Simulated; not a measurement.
# BTe: candidate structures

2 trial structures of BTe are relaxed, then compared.

Program: an electronic-structure code. Level of theory: DFT PBE, scalar-relativistic, plane waves, PAW. These are calculated values, not measurements.

## 1. The structure to begin with

It takes space group Pm-3m (No. 221, cubic). The conventional cell has a = 3.432 Å, b = 3.432 Å, c = 3.432 Å, α = 90.00°, β = 90.00°, γ = 90.00°. Around B (site symmetry m-3m) lie 8 Te at 2.97 Å. Te (site symmetry m-3m) has 8 B at 2.97 Å as nearest neighbours.

Structure file:

```cif
data_structure
_symmetry_space_group_name_H-M 'Pm-3m'
_symmetry_Int_Tables_number 221
_cell_length_a 3.4321
_cell_length_b 3.4321
_cell_length_c 3.4321
_cell_angle_alpha 90.000
_cell_angle_beta 90.000
_cell_angle_gamma 90.000
_cell_volume 40.43
loop_
_atom_site_label
_atom_site_type_symbol
_atom_site_symmetry_multiplicity
_atom_site_Wyckoff_symbol
_atom_site_fract_x
_atom_site_fract_y
_atom_site_fract_z
_atom_site_occupancy
B1 B 1 a 0.00000 0.00000 0.00000 1
Te1 Te 1 b 0.50000 0.50000 0.50000 1
```

This is candidate A: caesium chloride type (Pm-3m, No. 221).

## 2. Quick check of gap, pressure and forces (candidate A)

input.yaml reads:

```yaml
crystal:
  lattice:
    - [3.4320604108, 0.0, 0.0]
    - [0.0, 3.4320604108, 0.0]
    - [0.0, 0.0, 3.4320604108]
  atoms:
    - { symbol: B, position: [0.0, 0.0, 0.0] }
    - { symbol: Te, position: [0.5, 0.5, 0.5] }
basis:
  ecutwfc: 420
kpoints:
  mp_grid: { grid: [6, 6, 6] }
hamiltonian:
  xc: pbe
scf:
  occupations: { method: gaussian, width: 0.1 }
  lower_state_search: "off"
output:
  forces: true
  stress: true
  eigenvalues: true
```

The run is started by

```sh
dft run input.yaml --threads 1 --pin off --max-ram 2560MiB --backend cpu --events-out ev --progress --plain --runs-dir out
```

Log, shortened:

```text
[...]
SCF converged after 7 iterations
Free energy (F): -7132.278123 eV
[...]
E sigma→0 (E₀):  -7132.272910 eV
Entropy (-TS):   -0.010428 eV (-5.214 meV/atom)
Fermi energy:    9.590920 eV
[...]
--- Forces (eV/Å), atoms counted from 1 ---
  atom   1  B     -0.00000000    -0.00000000    -0.00000000
  atom   2  Te     0.00000000    -0.00000000     0.00000000
[...]
--- Stress (GPa, compression-positive) ---
       -8.283235       0.000000       0.000000
        0.000000      -8.283235       0.000000
        0.000000      -0.000000      -8.283235
  P = ⅓ Tr σ = -8.2832 GPa (-82.832 kbar)
--- Band table (eV; the first three rows and the last of 20) ---
  k-point 0: bands = ["-28.0094", "-28.0094", "-27.9756", "-27.9756", "-27.9756", "-4.1505", "6.1956", "8.0528", "8.0528", "8.0528", "14.1725", "14.1725", "14.8431", "14.8431"]
[...]
```

It took 0.93 s on 1 thread of Intel Xeon 6975P-C (Granite Rapids), shared host; peak memory 0.3 GiB.

From the probe: pressure -8.3 GPa, largest force 0.00 eV/Å, gap on this mesh none (metal). Stress or forces are large, so a loose relaxation on a coarse mesh comes first.

## 3. Rough relaxation on the coarse mesh (candidate A)

input.yaml, as its differences from that of step 2:

```diff
@@ -21 +21,6 @@
   eigenvalues: true
+relax:
+  adjacent_minimum: "off"
+  f_tol: 0.04
+  max_steps: 70
+  cell: { stress_tol: 0.4 }
```

The run is started by

```sh
dft run input.yaml --threads 1 --pin off --max-ram 2560MiB --backend cpu --events-out ev --progress --plain --runs-dir out
```

Log:

```text
Warning: RAYON_NUM_THREADS=1 ignored (pool sized by the plan → 1); use --threads N
Engine: dft, x86_64-unknown-linux-gnu
Pseudopotentials: kind: paw
Pseudopotential: B, paw, valence charge 3, recommended cutoff 420 eV (normal), B.paw
Pseudopotential: Te, paw, valence charge 16, recommended cutoff 420 eV (normal), Te.paw
Functional definition: PBE
  parameter kappa = 0.804
  parameter beta = 0.06672455060314922
  exchange = pbe_x(kappa = kappa, mu = beta*pi^2/3)
  correlation = pbe_c(beta = beta)
Crystal: 2 atoms, lattice volume = 40.426 Å³
Basis set: ecut = 420 eV, 751 PW (Γ), exchange–correlation on 48×48×48 points (8 copies of the dense FFT grid, shifted against one another)
Bands: 14, of which v1, the nominal top of the filled ones, is band 10 counted from 1 (9 counted from 0)
Symmetry: 48 space group operations
Space group: Pm-3m (ITA 221), of the structure as read, at distance tolerance 3.4e-5 Å
k-points: 20 of 216
Non-local potential: B, projectors of the file, l = 0: 2, l = 1: 2, l = 2: 1
Non-local potential: Te, projectors of the file, l = 0: 2, l = 1: 2, l = 2: 2, l = 3: 2
PAW form: soft (Blöchl's): semilocal exchange-correlation on the pseudo side does not see the compensation charge
PAW one-centre angular grid: B, 110 points (default); XC on 64 Gauss nodes
PAW one-centre angular grid: Te, 590 points (default); XC on 64 Gauss nodes
Initial density: superposition of atomic densities (neutral atoms: chi_scale 0, normalization atom), corrected by the library's trained network
Initial wavefunctions: pseudopotential atomic-orbital guess
Functional: x = pbe(κ = 0.804, μ = 0.2195149727645171), c = pbe(β = 0.06672455060314922)
SCF iter   1: F=—  HF=-7132.279904 eV  |F-HF|=—  |Δ(HF+E_count)|=         —  Δρ=2.62e-3  dr2=6.30e-3  ethr=1.77e-3  ⟨swp⟩=5.6  Hψ=1629  notcnv=0
preconditioner: auto → none  [metal: Δε(μ)=0.104 eV  Ē_g=9.239 eV  σ=0.100 eV  W_gap=0.48  n_scr=6 (ndim 8)  ℏωp=17.5 eV  f_vac=0.000  D(μ)=1.99/eV (n_scr^D=18)  sad-step TF]
SCF iter   2: F=—  HF=-7132.278865 eV  |F-HF|=—  |Δ(HF+E_count)|=   1.04e-3  Δρ=1.90e-3  dr2=3.37e-3  ethr=3.32e-5  ⟨swp⟩=1.4  Hψ=452  notcnv=0
SCF iter   3: F=—  HF=-7132.278281 eV  |F-HF|=—  |Δ(HF+E_count)|=   5.85e-4  Δρ=7.18e-4  dr2=4.88e-4  ethr=1.77e-5  ⟨swp⟩=1.1  Hψ=278  notcnv=0
SCF iter   4: F=—  HF=-7132.278137 eV  |F-HF|=—  |Δ(HF+E_count)|=   1.43e-4  Δρ=2.08e-4  dr2=1.75e-5  ethr=2.57e-6  ⟨swp⟩=2.1  Hψ=353  notcnv=0
SCF iter   5: F=—  HF=-7132.278125 eV  |F-HF|=—  |Δ(HF+E_count)|=   1.23e-5  Δρ=6.67e-5  dr2=3.32e-6  ethr=9.19e-8  ⟨swp⟩=2.0  Hψ=467  notcnv=0
SCF iter   6: F=—  HF=-7132.278123 eV  |F-HF|=—  |Δ(HF+E_count)|=   1.57e-6  Δρ=1.65e-5  dr2=2.11e-7  ethr=1.74e-8  ⟨swp⟩=2.4  Hψ=472  notcnv=0
SCF iter   7: F=-7132.278123 eV  HF=-7132.278123 eV  |F-HF|=7.48e-9  |Δ(HF+E_count)|=   1.05e-7  Δρ=2.86e-6  dr2=6.42e-9  ethr=5.26e-10  ⟨swp⟩=6.2  Hψ=1288  notcnv=0
SCF 1 converged in 7 iterations: F = -7132.278123 eV  dr2 = 6.42e-9
relax step   1: F+E_penalty+E_count = -7132.27812331 eV  Δ(F+E_penalty+E_count) = +0.000e0 eV  max|allowed force component| = 2.104e-29 eV/Å  Δτ_max = 0.0000 Å  P = -8.283 GPa  Ω = 40.426 Å³  (7 SCF iters, dr2 threshold 1.00e-7 eV, accepted)
Crystal: 2 atoms, lattice volume = 34.798 Å³
Basis set: ecut = 420 eV, 691 PW (Γ), exchange–correlation on 48×48×48 points (8 copies of the dense FFT grid, shifted against one another)
Initial density: handed on by an earlier stage of this run
Initial wavefunctions: those handed on with the density
iter 1 solved again at ethr=3.73e-4 eV; its pass at ethr=3.10e-3 eV (dr2=7.08e-2 eV) is discarded
SCF iter   1: F=—  HF=-7132.500937 eV  |F-HF|=—  |Δ(HF+E_count)|=         —  Δρ=9.70e-3  dr2=7.09e-2  ethr=3.73e-4  ⟨swp⟩=1.4  Hψ=1994  notcnv=0
preconditioner: auto → none  [insulator: Δε(μ)=0.205 eV  Ē_g=10.076 eV  σ=0.100 eV  W_gap=0.56  n_scr=6 (ndim 8)  ℏωp=18.9 eV  f_vac=0.000  D(μ)=1.39/eV (n_scr^D=6)  ε∞_Penn≈4.5]
SCF iter   2: F=—  HF=-7132.483986 eV  |F-HF|=—  |Δ(HF+E_count)|=   1.70e-2  Δρ=4.11e-3  dr2=1.22e-2  ethr=3.73e-4  ⟨swp⟩=2.0  Hψ=342  notcnv=0
SCF iter   3: F=—  HF=-7132.480685 eV  |F-HF|=—  |Δ(HF+E_count)|=   3.30e-3  Δρ=3.39e-4  dr2=1.62e-5  ethr=6.40e-5  ⟨swp⟩=1.9  Hψ=329  notcnv=0
SCF iter   4: F=—  HF=-7132.480743 eV  |F-HF|=—  |Δ(HF+E_count)|=   5.81e-5  Δρ=6.56e-5  dr2=5.70e-7  ethr=8.52e-8  ⟨swp⟩=2.1  Hψ=406  notcnv=0
iter 5 did not close the SCF: its close was put off for the readings that it lacked (scf_convergence_deferred on its scf_iter line)
SCF iter   5: F=-7132.480744 eV  HF=-7132.480744 eV  |F-HF|=6.85e-9  |Δ(HF+E_count)|=   1.09e-6  Δρ=7.60e-6  dr2=1.33e-8  ethr=3.00e-9  ⟨swp⟩=2.0  Hψ=473  notcnv=0
SCF iter   6: F=-7132.480744 eV  HF=-7132.480744 eV  |F-HF|=3.18e-11  |Δ(HF+E_count)|=  2.89e-10  Δρ=1.13e-6  dr2=3.12e-10  ethr=7.02e-11  ⟨swp⟩=3.0  Hψ=1257  notcnv=0
SCF 2 converged in 6 iterations: F = -7132.480744 eV  dr2 = 3.12e-10
relax step   2: F+E_penalty+E_count = -7132.48074384 eV  Δ(F+E_penalty+E_count) = -2.026e-1 eV  max|allowed force component| = 2.630e-31 eV/Å  Δτ_max = 0.0000 Å  P = -2.152 GPa  Ω = 34.798 Å³  energy of the carried Pulay correction = +2.207e-3 eV  (6 SCF iters, dr2 threshold 2.00e-7 eV, accepted)
Crystal: 2 atoms, lattice volume = 33.179 Å³
Basis set: ecut = 420 eV, 619 PW (Γ), exchange–correlation on 48×48×48 points (8 copies of the dense FFT grid, shifted against one another)
iter 1 solved again at ethr=4.10e-5 eV; its pass at ethr=3.10e-3 eV (dr2=7.79e-3 eV) is discarded
SCF iter   1: F=—  HF=-7132.486427 eV  |F-HF|=—  |Δ(HF+E_count)|=         —  Δρ=3.42e-3  dr2=7.83e-3  ethr=4.10e-5  ⟨swp⟩=1.6  Hψ=1990  notcnv=0
preconditioner: auto → none  [insulator: Δε(μ)=0.274 eV  Ē_g=10.417 eV  σ=0.100 eV  W_gap=0.55  n_scr=6 (ndim 8)  ℏωp=19.3 eV  f_vac=0.000  D(μ)=1.29/eV (n_scr^D=6)  ε∞_Penn≈4.4]
SCF iter   2: F=—  HF=-7132.484510 eV  |F-HF|=—  |Δ(HF+E_count)|=   1.92e-3  Δρ=1.47e-3  dr2=1.40e-3  ethr=4.10e-5  ⟨swp⟩=1.1  Hψ=284  notcnv=0
SCF iter   3: F=—  HF=-7132.484118 eV  |F-HF|=—  |Δ(HF+E_count)|=   3.92e-4  Δρ=1.12e-4  dr2=1.45e-6  ethr=7.36e-6  ⟨swp⟩=1.9  Hψ=328  notcnv=0
SCF iter   4: F=—  HF=-7132.484136 eV  |F-HF|=—  |Δ(HF+E_count)|=   1.77e-5  Δρ=1.66e-5  dr2=6.63e-8  ethr=7.65e-9  ⟨swp⟩=2.4  Hψ=398  notcnv=0
iter 5 did not close the SCF: its close was put off for the readings that it lacked (scf_convergence_deferred on its scf_iter line)
SCF iter   5: F=-7132.484136 eV  HF=-7132.484136 eV  |F-HF|=2.01e-9  |Δ(HF+E_count)|=   7.80e-9  Δρ=3.64e-6  dr2=3.00e-9  ethr=3.49e-10  ⟨swp⟩=2.0  Hψ=472  notcnv=0
SCF iter   6: F=-7132.484136 eV  HF=-7132.484136 eV  |F-HF|=3.18e-11  |Δ(HF+E_count)|=  7.23e-10  Δρ=7.46e-7  dr2=9.34e-11  ethr=1.58e-11  ⟨swp⟩=2.3  Hψ=1022  notcnv=0
SCF 3 converged in 6 iterations: F = -7132.484136 eV  dr2 = 9.34e-11
relax step   3: F+E_penalty+E_count = -7132.48413555 eV  Δ(F+E_penalty+E_count) = -3.392e-3 eV  max|allowed force component| = 1.183e-30 eV/Å  Δτ_max = 0.0000 Å  P = +1.817 GPa  Ω = 33.179 Å³  energy of the carried Pulay correction = +2.904e-3 eV  (6 SCF iters, dr2 threshold 2.00e-7 eV, accepted)
Crystal: 2 atoms, lattice volume = 33.901 Å³
iter 1 solved again at ethr=8.85e-6 eV; its pass at ethr=3.10e-3 eV (dr2=1.68e-3 eV) is discarded
SCF iter   1: F=—  HF=-7132.488099 eV  |F-HF|=—  |Δ(HF+E_count)|=         —  Δρ=1.58e-3  dr2=1.74e-3  ethr=8.85e-6  ⟨swp⟩=1.7  Hψ=1896  notcnv=0
preconditioner: auto → none  [insulator: Δε(μ)=0.211 eV  Ē_g=10.304 eV  σ=0.100 eV  W_gap=0.54  n_scr=6 (ndim 8)  ℏωp=19.1 eV  f_vac=0.000  D(μ)=1.26/eV (n_scr^D=6)  ε∞_Penn≈4.4]
SCF iter   2: F=—  HF=-7132.487670 eV  |F-HF|=—  |Δ(HF+E_count)|=   4.29e-4  Δρ=6.69e-4  dr2=2.99e-4  ethr=8.85e-6  ⟨swp⟩=1.2  Hψ=286  notcnv=0
SCF iter   3: F=—  HF=-7132.487587 eV  |F-HF|=—  |Δ(HF+E_count)|=   8.32e-5  Δρ=5.20e-5  dr2=3.04e-7  ethr=1.57e-6  ⟨swp⟩=1.9  Hψ=333  notcnv=0
SCF iter   4: F=—  HF=-7132.487602 eV  |F-HF|=—  |Δ(HF+E_count)|=   1.58e-5  Δρ=8.87e-6  dr2=2.04e-8  ethr=1.60e-9  ⟨swp⟩=2.6  Hψ=437  notcnv=0
iter 5 did not close the SCF: its close was put off for the readings that it lacked (scf_convergence_deferred on its scf_iter line)
SCF iter   5: F=-7132.487602 eV  HF=-7132.487602 eV  |F-HF|=1.05e-9  |Δ(HF+E_count)|=   1.56e-9  Δρ=2.04e-6  dr2=1.47e-9  ethr=1.08e-10  ⟨swp⟩=2.0  Hψ=469  notcnv=0
SCF iter   6: F=-7132.487602 eV  HF=-7132.487602 eV  |F-HF|=9.09e-12  |Δ(HF+E_count)|=  3.73e-10  Δρ=3.37e-7  dr2=1.89e-11  ethr=7.73e-12  ⟨swp⟩=2.2  Hψ=1051  notcnv=0
SCF 4 converged in 6 iterations: F = -7132.487602 eV  dr2 = 1.89e-11
relax step   4: F+E_penalty+E_count = -7132.48760245 eV  Δ(F+E_penalty+E_count) = -3.467e-3 eV  max|allowed force component| = 1.627e-30 eV/Å  Δτ_max = 0.0000 Å  P = -0.099 GPa  Ω = 33.901 Å³  energy of the carried Pulay correction = +2.589e-3 eV  (6 SCF iters, dr2 threshold 2.00e-7 eV, accepted)
Initial wavefunctions: pseudopotential atomic-orbital guess (no wavefunctions were taken with the density)
iter 1 solved again at ethr=3.64e-8 eV; its pass at ethr=3.10e-3 eV (dr2=6.92e-6 eV) is discarded
SCF iter   1: F=—  HF=-7132.485801 eV  |F-HF|=—  |Δ(HF+E_count)|=         —  Δρ=1.72e-4  dr2=1.29e-6  ethr=3.64e-8  ⟨swp⟩=3.6  Hψ=2310  notcnv=0
preconditioner: auto → none  [insulator: Δε(μ)=0.218 eV  Ē_g=10.295 eV  σ=0.100 eV  W_gap=0.54  n_scr=6 (ndim 8)  ℏωp=19.1 eV  f_vac=0.000  D(μ)=1.26/eV (n_scr^D=6)  ε∞_Penn≈4.5]
SCF iter   2: F=—  HF=-7132.485815 eV  |F-HF|=—  |Δ(HF+E_count)|=   1.40e-5  Δρ=8.42e-5  dr2=2.83e-7  ethr=6.76e-9  ⟨swp⟩=2.0  Hψ=469  notcnv=0
SCF iter   3: F=—  HF=-7132.485817 eV  |F-HF|=—  |Δ(HF+E_count)|=   1.80e-6  Δρ=1.45e-5  dr2=9.43e-9  ethr=1.49e-9  ⟨swp⟩=2.9  Hψ=475  notcnv=0
iter 4 did not close the SCF: its close was put off for the readings that it lacked (scf_convergence_deferred on its scf_iter line)
SCF iter   4: F=-7132.485817 eV  HF=-7132.485817 eV  |F-HF|=2.91e-10  |Δ(HF+E_count)|=   6.00e-8  Δρ=1.47e-6  dr2=2.74e-10  ethr=4.97e-11  ⟨swp⟩=2.1  Hψ=384  notcnv=0
iter 5 did not close the SCF: its close was put off for the readings that it lacked (scf_convergence_deferred on its scf_iter line)
SCF iter   5: F=-7132.485817 eV  HF=-7132.485817 eV  |F-HF|=9.09e-13  |Δ(HF+E_count)|=  3.22e-10  Δρ=4.55e-8  dr2=2.49e-13  ethr=1.44e-12  ⟨swp⟩=2.3  Hψ=363  notcnv=0
SCF iter   6: F=-7132.485817 eV  HF=-7132.485817 eV  |F-HF|=0.00e0  |Δ(HF+E_count)|=    0.00e0  Δρ=4.46e-9  dr2=4.58e-15  ethr=1.00e-12  ⟨swp⟩=2.5  Hψ=911  notcnv=0
SCF 5 converged in 6 iterations: F = -7132.485817 eV  dr2 = 4.58e-15
relax step   5: F+E_penalty+E_count = -7132.48581688 eV  Δ(F+E_penalty+E_count) = +1.786e-3 eV  max|allowed force component| = 1.841e-30 eV/Å  Δτ_max = 0.0000 Å  P = -0.142 GPa  Ω = 33.901 Å³  stress off target by 1.42e-1 GPa  SCF on the basis re-selected at this cell (its energy is not comparable with the rows above)  (6 SCF iters)
basis re-selected at this cell: Δ(F+E_penalty+E_count) = +1.786e-3 eV, ΔP = -0.043 GPa vs the last step (what re-selecting the basis moved, of the pressure what is left beyond the Pulay correction that the steps carried, after the strain that the cell walked since its last selection, with what the two solves' SCF thresholds leave and, on support functions, any second-order correction that the steps lacked; it is no measure of the basis error at this ecutwfc). This SCF's stress stands 1.42e-1 GPa from its target on what of the cell is left free (relax.cell.stress_tol is 4.00e-1 GPa) and its largest allowed force component is 1.84e-30 eV/Å (relax.f_tol is 4.00e-2 eV/Å): within both
SCF converged after 6 iterations
Free energy (F): -7132.485817 eV
Harris-Foulkes:  -7132.485817 eV  (|F-HF|=0.00e0)
Internal energy: -7132.479534 eV  (E = F + TS)
E sigma→0 (E₀):  -7132.482675 eV
Entropy (-TS):   -0.006283 eV (-3.141 meV/atom)
Fermi energy:    12.362467 eV
--- Per-component energies (eV) ---
  E_band       = -196.489971
  E_kinetic    = 219.171643
  E_local      = -1035.873399  (includes V_loc(G=0)·N_el)
  E_nonlocal   = -296.132354
  E_hartree    = 718.773668
  E_xc         = -154.228925
  E_vxc        = -139.500162  (∫ρ·V_xc dr)
  E_paw        = -4740.289391  (= ΣΔE_a)
  E_vpaw       = -381.702837  (= ΣTr[D̂ρ^β])
  E_aug_tail   = -0.000194  (compensation charges beyond the density's cutoff)
  E_ewald      = -1843.900581
  E_smearing   = -0.006283  (= −TS)
  E_closure    = 0.000000  (closes the sum)
  Σ components = -7132.485817   (vs F -7132.485817, Δ=0.00e0)
--- Forces (eV/Å), atoms counted from 1 ---
  atom   1  B      0.00000000     0.00000000     0.00000000
  atom   2  Te     0.00000000     0.00000000     0.00000000
  max |Σ_I F_I| component: 3.68e-30 eV/Å
--- Stress (GPa, compression-positive) ---
       -0.142318      -0.000000       0.000000
       -0.000000      -0.142318       0.000000
        0.000000       0.000000      -0.142318
  P = ⅓ Tr σ = -0.1423 GPa (-1.423 kbar)
--- Band table (eV; the first three rows and the last of 20) ---
  k-point 0: bands = ["-25.4991", "-25.4991", "-25.4330", "-25.4330", "-25.4330", "-2.8003", "9.8396", "10.5115", "10.5115", "10.5115", "16.6385", "16.6385", "18.8998", "18.8998"]
  k-point 1: bands = ["-25.4986", "-25.4861", "-25.4365", "-25.4365", "-25.4327", "-2.4468", "7.3082", "10.8986", "10.8986", "11.5921", "16.9840", "17.6301", "18.0448", "18.0448"]
  k-point 2: bands = ["-25.4978", "-25.4601", "-25.4434", "-25.4434", "-25.4322", "-1.4708", "4.3424", "12.0279", "12.0279", "12.6148", "15.8655", "16.0176", "16.0176", "18.0057"]
  k-point 19: bands = ["-25.4612", "-25.4612", "-25.4612", "-25.4184", "-25.4184", "3.2713", "8.3319", "8.3445", "8.3445", "8.3445", "10.2992", "10.2992", "10.2992", "27.6043"]
--- Relaxed structure (4 steps of the walk, 4 accepted, 1 SCFs on fresh bases) ---
  F+E_penalty+E_count = -7132.48581688 eV   max|allowed force component| = 1.841e-30 eV/Å   (the final SCF, on the basis selected at the relaxed cell)
  cell:  # Å, volume = 33.9009 Å³
    - [3.2364623506546386, 1.4123486258839729e-33, -5.135813185032629e-34]
    - [1.1555579666323415e-33, 3.2364623506546386, 3.209883240645393e-35]
    - [-1.5407439555097887e-33, -5.456801509097168e-34, 3.2364623506546386]
  atoms:
    - { symbol: B, position: [7.24829756397715e-35, -1.753620378367107e-36, 7.014481513515611e-36] }
    - { symbol: Te, position: [0.5, 0.5, 0.5] }
```

It took 4.3 s on 1 thread of Intel Xeon 6975P-C (Granite Rapids), shared host; peak memory 0.32 GiB.

Step by step:

```csv
step,energy from step 1 (eV/cell),largest force component (eV/Å),pressure (GPa),volume (Å³)
1,0.0000,0.0000,-8.28,40.43
2,-0.2026,0.0000,-2.15,34.80
3,-0.2060,0.0000,1.82,33.18
4,-0.2095,0.0000,-0.10,33.90
5,-0.2077,0.0000,-0.14,33.90
```

Step 1 is the start. Step 5 repeats the geometry before it on a plane-wave basis chosen anew for that cell, so its energy need not be comparable with the rows above.

|  | before | after | change |
| --- | --- | --- | --- |
| a (Å) | 3.432 | 3.236 | -5.7 % |
| b (Å) | 3.432 | 3.236 | -5.7 % |
| c (Å) | 3.432 | 3.236 | -5.7 % |
| volume (Å³/atom) | 20.21 | 16.95 | -16.1 % |
| shortest distance (Å) | 2.972 | 2.803 | -5.7 % |
| space group (0.01 Å) | Pm-3m | Pm-3m | same |

The run keeps the 48 symmetry operations of the start, so it could not have lowered the symmetry.

## 4. Relaxing cell and atoms (candidate A)

input.yaml reads:

```yaml
crystal:
  lattice:
    - [3.2364623507, 0.0, 0.0]
    - [0.0, 3.2364623507, 0.0]
    - [0.0, 0.0, 3.2364623507]
  atoms:
    - { symbol: B, position: [0.0, 0.0, 0.0] }
    - { symbol: Te, position: [0.5, 0.5, 0.5] }
basis:
  ecutwfc: 420
kpoints:
  mp_grid: { grid: [18, 18, 18] }
hamiltonian:
  xc: pbe
scf:
  occupations: { method: gaussian, width: 0.1 }
output:
  forces: true
  stress: true
  eigenvalues: true
relax:
  adjacent_minimum: "off"
  f_tol: 0.01
  max_steps: 80
  cell: { stress_tol: 0.05 }
```

The run is started by

```sh
dft run input.yaml --threads 1 --pin off --max-ram 2560MiB --backend cpu --events-out ev --progress --plain --runs-dir out
```

Log, shortened:

```text
Warning: RAYON_NUM_THREADS=1 ignored (pool sized by the plan → 1); use --threads N
[...]
[... 4 set-up lines as earlier in the session ...]
[...]
Crystal: 2 atoms, lattice volume = 33.901 Å³
Basis set: ecut = 420 eV, 691 PW (Γ), exchange–correlation on 48×48×48 points (8 copies of the dense FFT grid, shifted against one another)
Bands: 14, of which v1, the nominal top of the filled ones, is band 10 counted from 1 (9 counted from 0)
[... 1 set-up line as earlier in the session ...]
Space group: Pm-3m (ITA 221), of the structure as read, at distance tolerance 3.2e-5 Å
k-points: 220 of 5832
[...]
SCF iter   1: F=—  HF=-7132.472036 eV  |F-HF|=—  |Δ(HF+E_count)|=         —  Δρ=1.67e-3  dr2=8.61e-4  ethr=1.77e-3  ⟨swp⟩=5.1  Hψ=17088  notcnv=0
[...]
--- Forces (eV/Å), atoms counted from 1 ---
  atom   1  B      0.00000000    -0.00000000    -0.00000000
  atom   2  Te     0.00000000     0.00000000     0.00000000
[...]
--- Stress (GPa, compression-positive) ---
       -0.010613       0.000000       0.000000
        0.000000      -0.010613       0.000000
        0.000000       0.000000      -0.010613
  P = ⅓ Tr σ = -0.0106 GPa (-0.106 kbar)
--- Band table (eV; the first three rows and the last of 220) ---
  k-point 0: bands = ["-25.5761", "-25.5761", "-25.5099", "-25.5099", "-25.5099", "-2.8205", "9.8799", "10.5186", "10.5186", "10.5186", "16.6273", "16.6273", "18.9336", "18.9336"]
[...]
--- Relaxed structure (1 steps of the walk, 1 accepted, 1 SCFs on fresh bases) ---
  F+E_penalty+E_count = -7132.47173816 eV   max|allowed force component| = 3.418e-30 eV/Å   (the final SCF, on the basis selected at the relaxed cell)
  cell:  # Å, volume = 33.9009 Å³
    - [3.2364623507, 0.0, 0.0]
    - [0.0, 3.2364623507, 0.0]
    - [0.0, 0.0, 3.2364623507]
  atoms:
    - { symbol: B, position: [0.0, 0.0, 0.0] }
    - { symbol: Te, position: [0.5, 0.5, 0.5] }
```

Run time: 11 s. Hardware: 1 thread of Intel Xeon 6975P-C (Granite Rapids), shared host; peak memory 0.42 GiB.

Step by step:

| step | E - E(step 1) (eV/cell) | largest force component (eV/Å) | pressure (GPa) | volume (Å³) |
| --- | --- | --- | --- | --- |
| 1 | 0.0000 | 0.0000 | -0.01 | 33.90 |
| 2 | 0.0000 | 0.0000 | -0.01 | 33.90 |

Step 1 is the start. Step 2 repeats the geometry before it on a plane-wave basis chosen anew for that cell, so its energy need not be comparable with the rows above.

|  | before | after | change |
| --- | --- | --- | --- |
| a (Å) | 3.236 | 3.236 | 0.0 % |
| b (Å) | 3.236 | 3.236 | 0.0 % |
| c (Å) | 3.236 | 3.236 | 0.0 % |
| volume (Å³/atom) | 16.95 | 16.95 | 0.0 % |
| shortest distance (Å) | 2.803 | 2.803 | 0.0 % |
| space group (0.01 Å) | Pm-3m | Pm-3m | same |

The run keeps the 48 symmetry operations of the start, so it could not have lowered the symmetry.

## 5. Candidate B: CoO type (I4/mmm, No. 139)

It takes space group I4/mmm (No. 139, tetragonal). The conventional cell has a = 3.949 Å, b = 3.949 Å, c = 5.518 Å, α = 90.00°, β = 90.00°, γ = 90.00°. B (site symmetry 4/mmm) has 6 Te at 2.76 to 2.79 Å as nearest neighbours. Te (site symmetry 4/mmm) is surrounded by 6 B at 2.76 to 2.79 Å.

```
B Te
1.0
    -1.97447    1.97447    2.75908
     1.97447   -1.97447    2.75908
     1.97447    1.97447   -2.75908
B Te
1 1
Direct
  0.00000 0.00000 0.00000
  0.50000 0.50000 0.00000
```

(Part 1 of 2 ends here.)
